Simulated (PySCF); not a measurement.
# One shape, several levels: CH4AlBrOS (SMILES C[O][Al]([SH])[Br])

Aim: a comparison of 6 runs (HF/3-21G, HF/def2-SVP, B3LYP/6-31G*, PBE0/def2-SVP, PBE/6-311G**) of CH4AlBrOS. Input form: a Python script.

The results are computed with PySCF 2.14.0.

5 further runs of the same task are left out: 3 for a known fault of the program, 2 set aside as unsound or not needed.

**1. The molecule**

The species is CH4AlBrOS (9 atoms), meant as a singlet with charge 0. As SMILES, `C[O][Al]([SH])[Br]`. The shape is that of a PBE0-D4/def2-TZVP optimisation. This is one conformer, not always the lowest.

Bond lengths: C1–O2 1.401 Å, O2–Al3 1.671 Å, Al3–S4 2.162 Å, Al3–Br5 2.246 Å, C1–H6 1.094 Å, C1–H7 1.096 Å, C1–H8 1.094 Å, S4–H9 1.346 Å. Some angles: C1–O2–Al3 136.0°, O2–Al3–S4 119.6°, O2–Al3–Br5 120.8°, S4–Al3–Br5 119.6°, O2–C1–H6 109.8°, O2–C1–H7 112.3°, O2–C1–H8 109.8°, Al3–S4–H9 91.4°, H6–C1–H7 108.3°, H6–C1–H8 108.2°.

**2. Energy and gradient at HF/3-21G (run 1)**

input.py

```python
from pyscf import gto, scf

mol = gto.Mole()
mol.atom = '''
C        0.325700      -1.577600      -0.234100
O       -0.194900      -0.374600       0.260700
Al      -0.008400       1.249800      -0.086200
S       -1.107100       2.718900       1.057200
Br       1.370000       1.923800      -1.726800
H       -0.488600      -2.212300      -0.596200
H        1.030800      -1.418000      -1.057500
H        0.845900      -2.112800       0.565900
H       -1.684900       1.756500       1.800000
'''
mol.verbose = 4
mol.basis = '3-21g'
mol.max_memory = 1860
mol.build()

myscf = scf.RHF(mol)
myscf.conv_tol = 1e-10
myscf.kernel()
if not myscf.converged:
    myscf = myscf.newton().run(myscf.mo_coeff, myscf.mo_occ)

e_tot = myscf.e_tot
print('E(%s) = %.9f' % ('HF', e_tot))
grad = myscf.nuc_grad_method().kernel()
dip = myscf.dip_moment()
pop, q = myscf.mulliken_pop()
```

Command:

```sh
OMP_NUM_THREADS=1 python input.py
```

The log of the run:

```text
PySCF version 2.14.0

[... 63 lines left out ...]
converged SCF energy = -3310.7840503656
[... 12 lines left out ...]
Dipole moment(X, Y, Z, Debye):  0.03401, -3.34569,  0.24376
[... 84 lines left out ...]
charge of    8H =      0.09356
```

Wall time 7.8 s (1 thread of Intel Xeon at 2.70GHz, shared host); peak memory 0.15 GiB.

**3. Energy and forces at HF/def2-SVP (run 2)**

calc.py

```python
# C[O][Al]([SH])[Br]
from pyscf import gto

molecule = gto.M(
    atom='''
C        0.325700      -1.577600      -0.234100
O       -0.194900      -0.374600       0.260700
Al      -0.008400       1.249800      -0.086200
S       -1.107100       2.718900       1.057200
Br       1.370000       1.923800      -1.726800
H       -0.488600      -2.212300      -0.596200
H        1.030800      -1.418000      -1.057500
H        0.845900      -2.112800       0.565900
H       -1.684900       1.756500       1.800000
''',
    verbose=4,
    max_memory=1860,
    charge=0,
    basis='def2-svp',
)

calc0 = molecule.RHF()
calc0.conv_tol = 1e-10
calc0.kernel()
if not calc0.converged:
    calc0 = calc0.newton().run(calc0.mo_coeff, calc0.mo_occ)

e_tot = calc0.e_tot
print(f'total energy: {e_tot:.8f} hartree')
grad = calc0.nuc_grad_method().kernel()
calc0.analyze()
```

Command:

```sh
OMP_NUM_THREADS=1 python calc.py
```

The log of the run:

```text
PySCF version 2.14.0

[... 97 lines left out ...]
MO #11  energy= -8.9531700616161   occ= 2
[... 20 lines left out ...]
MO #32  energy= -0.631593509262762 occ= 2
[... 20 lines left out ...]
MO #53  energy= 0.428679306798769  occ= 0
[... 20 lines left out ...]
MO #74  energy= 0.932521379053997  occ= 0
[... 20 lines left out ...]
MO #95  energy= 1.99751388709638   occ= 0
[... 20 lines left out ...]
MO #116 energy= 4.15381717022144   occ= 0
[... 128 lines left out ...]
Dipole moment(X, Y, Z, Debye): -0.14077, -2.23890,  0.35232
```

Wall time 23 s (1 thread of Intel Xeon at 2.70GHz, shared host); peak memory 0.29 GiB.

Runs 3 to 4 aren't shown in full; the table further down has their settings and results.

**4. Energy and gradient at PBE0/def2-SVP (run 5)**

job.py

```python
from pyscf import gto, dft

mol = gto.M(
    atom='''
C      0.615484    -2.981232    -0.442385
O     -0.368308    -0.707891     0.492652
Al    -0.015874     2.361780    -0.162894
S     -2.092116     5.137976     1.997818
Br     2.588925     3.635455    -3.263179
H     -0.923320    -4.180641    -1.126655
H      1.947930    -2.679632    -1.998385
H      1.598519    -3.992613     1.069396
H     -3.184000     3.319304     3.401507
''',
    max_memory=1860,
    unit='bohr',
    verbose=4,
    basis='def2-svp',
)

mf = dft.RKS(mol, xc='pbe0')
mf.conv_tol = 1e-10
mf.grids.level = 5
mf.kernel()
if not mf.converged:
    mf = mf.newton().run(mf.mo_coeff, mf.mo_occ)

energy = mf.e_tot
print('E = %.10f Eh' % energy)
grad = mf.nuc_grad_method().kernel()
mf.analyze()
```

Command:

```sh
OMP_NUM_THREADS=1 python job.py
```

The log of the run:

```text
PySCF version 2.14.0

[... 111 lines left out ...]
MO #11  energy= -8.00761833589607  occ= 2
[... 20 lines left out ...]
MO #32  energy= -0.467473641422784 occ= 2
[... 20 lines left out ...]
MO #53  energy= 0.29300485631328   occ= 0
[... 20 lines left out ...]
MO #74  energy= 0.710286568864794  occ= 0
[... 20 lines left out ...]
MO #95  energy= 1.734351646668     occ= 0
[... 20 lines left out ...]
MO #116 energy= 3.69770607537936   occ= 0
[... 128 lines left out ...]
Dipole moment(X, Y, Z, Debye): -0.23062, -2.06303,  0.44042
```

Wall time 75 s (1 thread of Intel Xeon at 2.70GHz, shared host); peak memory 1.2 GiB.

**5. Energy and gradient at PBE/6-311G(d,p) (run 6)**

calc.py

```python
from pyscf import gto, dft

molecule = gto.M(
    atom='''
C        0.325700      -1.577600      -0.234100
O       -0.194900      -0.374600       0.260700
Al      -0.008400       1.249800      -0.086200
S       -1.107100       2.718900       1.057200
Br       1.370000       1.923800      -1.726800
H       -0.488600      -2.212300      -0.596200
H        1.030800      -1.418000      -1.057500
H        0.845900      -2.112800       0.565900
H       -1.684900       1.756500       1.800000
''',
    basis='6-311g**',
    max_memory=1860,
    verbose=3,
)

ks = dft.RKS(molecule, xc='pbe')
ks.grids.level = 5
ks.conv_tol = 1e-10
ks.kernel()
if not ks.converged:
    ks = ks.newton().run(ks.mo_coeff, ks.mo_occ)

e_tot = ks.e_tot
print('Final energy', e_tot)
grad = ks.nuc_grad_method().kernel()
dip = ks.dip_moment()
pop, q = ks.mulliken_pop()
```

Command:

```sh
OMP_NUM_THREADS=1 python calc.py
```

The log of the run:

```text
converged SCF energy = -3329.84660407968
Final energy -3329.84660407968
[... 8 lines left out ...]
Dipole moment(X, Y, Z, Debye): -0.22800, -2.22421,  0.45045
[... 166 lines left out ...]
charge of    8H =      0.09769
```

Run time: 2.2 min. Hardware: 1 thread of Intel Xeon at 2.70GHz, shared host; peak memory 1.9 GiB.

**6. The series**

```csv
run,level,integration grid,Cartesian functions,energy (Eh),dipole moment (D),HOMO energy (eV),LUMO energy (eV),wall time
1,HF/3-21G,–,no,-3310.784050,3.35,-10.83,2.29,7.8 s
2,HF/def2-SVP,–,no,-3326.491707,2.27,-10.58,2.51,23 s
3,B3LYP/6-31G* (spherical functions),5,no,-3330.384061,2.35,-7.52,-0.94,87 s
4,B3LYP/6-31G* (Cartesian functions),5,yes,-3330.398881,2.34,-7.52,-0.95,86 s
5,PBE0/def2-SVP,5,no,-3329.392641,2.12,-7.75,-0.51,75 s
6,PBE/6-311G**,5,no,-3329.846604,2.28,-6.65,-1.63,2.2 min
```

**7. Results**

```
                       quantity           value
            run 6: total energy  -3329.84660 Eh
           run 6: dipole moment          2.28 D
             run 6: HOMO energy        -6.65 eV
             run 6: LUMO energy        -1.63 eV
           run 6: HOMO–LUMO gap         5.01 eV
run 6: largest force on an atom      0.701 eV/Å
```

**Reading.** The dipole moment (its size) runs from 2.12 D (PBE0/def2-SVP) to 3.35 D (HF/3-21G). The two ends differ in method and basis. The HOMO–LUMO gap runs from 5.01 eV (PBE/6-311G**) to 13.12 eV (HF/3-21G). Totals of different functionals can't be ranked against each other. All runs together took 6.8 min, the longest 2.2 min.
